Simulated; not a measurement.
# B71N72 defect cell: relaxing the atoms and single point, part 3 of 4

The task, for B71N72 defect cell: 5 runs in a chain (relaxing the atoms and single point).

DFT PBE, scalar-relativistic, plane waves, PAW. Earlier steps stand in the parts before.

### 5 Relaxing the atoms

It takes the final geometry of step 4: atoms are rattled by 0.02 Å.

Contents of input.yaml:

```yaml
crystal:
  lattice:
    - [14.9894400006, -4.0e-10, 0.0]
    - [-7.4947200006, 12.9812358296, 0.0]
    - [0.0, 0.0, 6.6357]
  atoms:
    - { symbol: "N", position: [0.1167445047, 0.0533233863, 0.2502908434], spin: 0.666667 }
    - { symbol: "N", position: [0.1113216332, 0.2276101612, 0.2489307564], spin: 0.666667 }
    - { symbol: "N", position: [0.9380425697, 0.0516853099, 0.249867932], spin: 0.666666 }
    - { symbol: B, position: [0.0550121498, 0.2754908221, 0.2526662519] }
    - { symbol: B, position: [0.0591538905, 0.9484465214, 0.2501508014] }
    - { symbol: B, position: [0.2199002534, 0.1091721858, 0.2453389173] }
    - { symbol: B, position: [0.2213228641, 0.2758181714, 0.2464282697] }
    - { symbol: B, position: [0.890028669, 0.1123024547, 0.2507134628] }
    - { symbol: B, position: [0.8872429609, 0.9447136194, 0.2518844883] }
    - { symbol: "N", position: [0.2772716757, 0.2211878543, 0.2493066874] }
    - { symbol: "N", position: [0.946816925, 0.2254169069, 0.2462502122] }
    - { symbol: "N", position: [0.942845548, 0.8873565083, 0.2427088832] }
    - { symbol: "N", position: [0.0535301567, 0.1095316041, 0.7533876696] }
    - { symbol: B, position: [0.109581209, 0.0531522081, 0.7519490798] }
    - { symbol: B, position: [0.1091895263, 0.2193355592, 0.748201698] }
    - { symbol: B, position: [0.9431808189, 0.0543066322, 0.7500895574] }
    - { symbol: "N", position: [0.1081906156, 0.3901090845, 0.2530537349] }
    - { symbol: "N", position: [0.1133882218, 0.8892490864, 0.2533738435] }
    - { symbol: "N", position: [0.2802541411, 0.0535532332, 0.2525493419] }
    - { symbol: "N", position: [0.2761834655, 0.3895924553, 0.2442297812] }
    - { symbol: "N", position: [0.7785774328, 0.0573311764, 0.2494049922] }
    - { symbol: "N", position: [0.777999572, 0.8865023009, 0.2504539592] }
    - { symbol: "N", position: [0.0548605155, 0.2761781812, 0.7513199711] }
    - { symbol: "N", position: [0.0572738172, 0.9427460387, 0.7527106061] }
    - { symbol: "N", position: [0.2234926167, 0.1139107846, 0.7514581381] }
    - { symbol: "N", position: [0.2237332647, 0.2788087846, 0.7507507473] }
    - { symbol: "N", position: [0.8880524128, 0.1133283595, 0.7458688036] }
    - { symbol: "N", position: [0.8896340427, 0.945271206, 0.7474745324] }
    - { symbol: B, position: [0.22342069, 0.4464479763, 0.2499273491] }
    - { symbol: B, position: [0.218895638, 0.9398532615, 0.2470708727] }
    - { symbol: B, position: [0.3873090614, 0.2767854666, 0.2471065715] }
    - { symbol: B, position: [0.7220849367, 0.9434600107, 0.2496701046] }
    - { symbol: B, position: [0.88933877, 0.2762632857, 0.2490951789] }
    - { symbol: B, position: [0.8926447423, 0.7795241037, 0.2461012806] }
    - { symbol: B, position: [0.2777876536, 0.2229326291, 0.7537176818] }
    - { symbol: B, position: [0.9443877843, 0.221245575, 0.7477981927] }
    - { symbol: B, position: [0.9456995783, 0.889683685, 0.7484428231] }
    - { symbol: B, position: [0.0552768408, 0.4442281079, 0.2521841182] }
    - { symbol: B, position: [0.0553038392, 0.7783964693, 0.2525664781] }
    - { symbol: B, position: [0.3890317905, 0.1095379234, 0.2540538073] }
    - { symbol: B, position: [0.3884492324, 0.4455260963, 0.2477294489] }
    - { symbol: B, position: [0.7196500105, 0.1111710576, 0.250865124] }
    - { symbol: B, position: [0.721912564, 0.778071978, 0.2480456896] }
    - { symbol: B, position: [0.1098362068, 0.3882582882, 0.7557545604] }
    - { symbol: B, position: [0.1116362859, 0.8882979338, 0.7516839616] }
    - { symbol: B, position: [0.2765710244, 0.0550064415, 0.752589882] }
    - { symbol: B, position: [0.2755698817, 0.3859356452, 0.7472678249] }
    - { symbol: B, position: [0.7783597606, 0.0559081008, 0.7537422322] }
    - { symbol: B, position: [0.7777512863, 0.8902259249, 0.7512838638] }
    - { symbol: "N", position: [0.4451364162, 0.2235564767, 0.2514832464] }
    - { symbol: "N", position: [0.4443663642, 0.3907404451, 0.2463202016] }
    - { symbol: "N", position: [0.7776650105, 0.2222724141, 0.2512798521] }
    - { symbol: "N", position: [0.77658874, 0.721927766, 0.2495761712] }
    - { symbol: "N", position: [0.9451213752, 0.3878630019, 0.250219255] }
    - { symbol: "N", position: [0.9430556078, 0.7199816438, 0.2580658031] }
    - { symbol: "N", position: [0.2209643319, 0.4421247996, 0.7542456017] }
    - { symbol: "N", position: [0.2210618376, 0.9450273824, 0.752600576] }
    - { symbol: "N", position: [0.3877633242, 0.2771496885, 0.7483716254] }
    - { symbol: "N", position: [0.7208228166, 0.9419562665, 0.7462757912] }
    - { symbol: "N", position: [0.8894595577, 0.279414213, 0.751904077] }
    - { symbol: "N", position: [0.8916892285, 0.7787695241, 0.7484594572] }
    - { symbol: "N", position: [0.276357249, 0.5530360913, 0.2471042238] }
    - { symbol: "N", position: [0.2769322666, 0.8890045315, 0.251952559] }
    - { symbol: "N", position: [0.6093078218, 0.8876810679, 0.2453386807] }
    - { symbol: "N", position: [0.0555048294, 0.4448268861, 0.7513435838] }
    - { symbol: "N", position: [0.0559715956, 0.7807698907, 0.7536019059] }
    - { symbol: "N", position: [0.3884211694, 0.1103641967, 0.7490307437] }
    - { symbol: "N", position: [0.3891416569, 0.4444158975, 0.7514573558] }
    - { symbol: "N", position: [0.7242944828, 0.1132813489, 0.7534578561] }
    - { symbol: "N", position: [0.7223680085, 0.7783044383, 0.7488331987] }
    - { symbol: B, position: [0.4450030013, 0.2251636592, 0.7486140237] }
    - { symbol: B, position: [0.446701832, 0.3882237586, 0.7507620148] }
    - { symbol: B, position: [0.7793710106, 0.222256527, 0.7511848796] }
    - { symbol: B, position: [0.7772106228, 0.7216133748, 0.749500348] }
    - { symbol: B, position: [0.9448307173, 0.3912750135, 0.7494945564] }
    - { symbol: B, position: [0.9446709501, 0.7182090869, 0.7500555203] }
    - { symbol: "N", position: [0.1118018153, 0.5556173717, 0.2532992844] }
    - { symbol: "N", position: [0.1119203495, 0.7214518981, 0.2513111179] }
    - { symbol: "N", position: [0.4487436533, 0.055782709, 0.2509027] }
    - { symbol: "N", position: [0.4443134883, 0.556275598, 0.2461141667] }
    - { symbol: "N", position: [0.612231311, 0.0591808165, 0.2532165877] }
    - { symbol: "N", position: [0.6123089277, 0.723575715, 0.2556716096] }
    - { symbol: B, position: [0.2247346607, 0.6144575688, 0.2532243723] }
    - { symbol: B, position: [0.2238941348, 0.7803962086, 0.2428893267] }
    - { symbol: B, position: [0.3883682565, 0.6116764734, 0.247250958] }
    - { symbol: B, position: [0.3882255323, 0.9433413564, 0.2480275925] }
    - { symbol: B, position: [0.5595728202, 0.2786807606, 0.2498374012] }
    - { symbol: B, position: [0.5570429616, 0.4440579846, 0.2526684138] }
    - { symbol: B, position: [0.5571270404, 0.780253048, 0.2457205078] }
    - { symbol: B, position: [0.5565217922, 0.9445139425, 0.2465116465] }
    - { symbol: B, position: [0.7229986677, 0.2763700111, 0.2548803848] }
    - { symbol: B, position: [0.7234695019, 0.6122732561, 0.2502424986] }
    - { symbol: B, position: [0.8887285214, 0.4415493932, 0.2502252296] }
    - { symbol: B, position: [0.8883383119, 0.6116372071, 0.2498578691] }
    - { symbol: B, position: [0.2778187719, 0.5539983089, 0.7555432038] }
    - { symbol: B, position: [0.2805708893, 0.8886982842, 0.7499548708] }
    - { symbol: B, position: [0.6127290528, 0.8909666884, 0.7557172595] }
    - { symbol: B, position: [0.1089263394, 0.5544485548, 0.7467986614] }
    - { symbol: B, position: [0.1082614802, 0.7197538368, 0.7510934897] }
    - { symbol: B, position: [0.443992606, 0.0579675424, 0.7527376726] }
    - { symbol: B, position: [0.4422135229, 0.5538090005, 0.7481542733] }
    - { symbol: B, position: [0.6124777065, 0.0543425248, 0.7454984413] }
    - { symbol: B, position: [0.6114859529, 0.7228547002, 0.7480190259] }
    - { symbol: "N", position: [0.6135347244, 0.3892981656, 0.2513654559] }
    - { symbol: "N", position: [0.7765730347, 0.3888664652, 0.2495282523] }
    - { symbol: "N", position: [0.7749349556, 0.5559273338, 0.2445904515] }
    - { symbol: "N", position: [0.2210118892, 0.6088130609, 0.7560872271] }
    - { symbol: "N", position: [0.2232846015, 0.7790955428, 0.7527698905] }
    - { symbol: "N", position: [0.3853671037, 0.6075684327, 0.7490066514] }
    - { symbol: "N", position: [0.3901592649, 0.9446150603, 0.7523672928] }
    - { symbol: "N", position: [0.5556965616, 0.2755227983, 0.7508670788] }
    - { symbol: "N", position: [0.5577808035, 0.4435620388, 0.7438843766] }
    - { symbol: "N", position: [0.554909213, 0.7770525528, 0.7512610004] }
    - { symbol: "N", position: [0.5544557607, 0.9446145626, 0.7433167033] }
    - { symbol: "N", position: [0.7245814059, 0.2802669429, 0.7539118032] }
    - { symbol: "N", position: [0.7204437345, 0.6115559216, 0.7410063137] }
    - { symbol: "N", position: [0.8891667202, 0.4443418637, 0.7469986761] }
    - { symbol: "N", position: [0.8894034866, 0.6112767337, 0.7528316616] }
    - { symbol: B, position: [0.0560382064, 0.6115390814, 0.2441375521] }
    - { symbol: B, position: [0.5535816544, 0.1102523563, 0.2508946894] }
    - { symbol: B, position: [0.5566434423, 0.6134891456, 0.2473773402] }
    - { symbol: "N", position: [0.6110061777, 0.2226456471, 0.2493022668] }
    - { symbol: "N", position: [0.6113511232, 0.5546643735, 0.2542809118] }
    - { symbol: "N", position: [0.9448534379, 0.5572627528, 0.2499086657] }
    - { symbol: B, position: [0.6119763692, 0.3867109265, 0.7515576278] }
    - { symbol: B, position: [0.7773966408, 0.3892215187, 0.7535951148] }
    - { symbol: B, position: [0.7752572761, 0.5535603896, 0.7469909222] }
    - { symbol: "N", position: [0.2768144305, 0.7193905709, 0.2502911335] }
    - { symbol: "N", position: [0.4417781633, 0.7205354968, 0.2488872983] }
    - { symbol: "N", position: [0.4444006688, 0.8877793484, 0.2485169797] }
    - { symbol: "N", position: [0.055221897, 0.6106570479, 0.7419329645] }
    - { symbol: "N", position: [0.5550749107, 0.1113036261, 0.7533087074] }
    - { symbol: "N", position: [0.5588275058, 0.6121048926, 0.7502383839] }
    - { symbol: B, position: [0.6099063869, 0.2223934452, 0.7523475953] }
    - { symbol: B, position: [0.6121341285, 0.5541788766, 0.7507125265] }
    - { symbol: B, position: [0.9469259942, 0.558402405, 0.7507703497] }
    - { symbol: B, position: [0.3876393483, 0.7767174222, 0.2489226736] }
    - { symbol: B, position: [0.7219931832, 0.4457199183, 0.2532228875] }
    - { symbol: B, position: [0.279577674, 0.7240161799, 0.7486323416] }
    - { symbol: B, position: [0.4446922094, 0.7215867359, 0.7501315873] }
    - { symbol: B, position: [0.4460926198, 0.8889225343, 0.7443794753] }
    - { symbol: "N", position: [0.3879983427, 0.7766774595, 0.7454521238] }
    - { symbol: "N", position: [0.7219036198, 0.4459224403, 0.7550662647] }
  symmetry: { detect: false }
magnetization:
  spin_polarized: true
total_charge: -1
scf:
  occupations: { method: explicit, values: { up: [[1, 1, 1]], down: [[0, 1, 0]] } }
  n_extra_bands: 6
output:
  forces: true
  stress: false
  eigenvalues: true
kpoints:
  mp_grid: { grid: [1, 1, 1] }
hamiltonian:
  xc: pbe
relax:
  f_tol: 0.01
  max_steps: 100
```

The run is started by

```console
> dft run input.yaml --threads 8 --pin off --max-ram 18432MiB --backend cpu --events-out ev --progress --plain --runs-dir out
```

What it wrote, shortened:

```text
Warning: RAYON_NUM_THREADS=8 ignored (pool sized by the plan → 8); use --threads N
scf.n_extra_bands = 6 over 288 filled bands (N_el = 574.0): the run solves 294 bands
[...]
Pseudopotentials: kind: paw
Pseudopotential: N, paw, valence charge 5, recommended cutoff 420 eV (normal), N.paw
Pseudopotential: B, paw, valence charge 3, recommended cutoff 420 eV (normal), B.paw
Functional definition: PBE
[...]
Crystal: 143 atoms, lattice volume = 1291.184 Å³
[...]
    - { symbol: B, position: [0.722701517936962, 0.4445796339923488, 0.24969496130947955] }
    - { symbol: B, position: [0.2779700135204784, 0.7222035960222679, 0.7510805432400225] }
    - { symbol: B, position: [0.4447012587910648, 0.7221484404503832, 0.7504185230334436] }
    - { symbol: B, position: [0.4447017856924774, 0.8889904197581404, 0.7503599489887726] }
    - { symbol: N, position: [0.3892016912769019, 0.7778192212217497, 0.7507953449993685] }
    - { symbol: N, position: [0.7226211046428677, 0.44452868496603365, 0.7496548730424857] }
```

It took 3.6 min on 8 threads of Intel Xeon 6975P-C (Granite Rapids), shared host; peak memory 2.8 GiB.

The steps of the relaxation:

```csv
step,energy from step 1 (eV/cell),largest force component (eV/Å)
1,0.0000,4.1123
2,-2.6941,1.9886
3,-3.5729,0.2053
4,-3.3949,2.5104
5,-3.5802,0.0931
6,-3.5821,0.0685
7,-3.5803,0.1572
8,-3.5853,0.0296
9,-3.5873,0.0777
10,-3.5882,0.0394
11,-3.5897,0.0267
12,-3.5885,0.1890
13,-3.5891,0.2278
14,-3.5919,0.0363
15,-3.5929,0.0601
16,-3.5940,0.0196
17,-3.5942,0.0102
18,-3.5944,0.0050
```

Step 1 is the start. Steps 4, 7, 12, 13 were tried and not accepted.

[end of part 3 of 4]
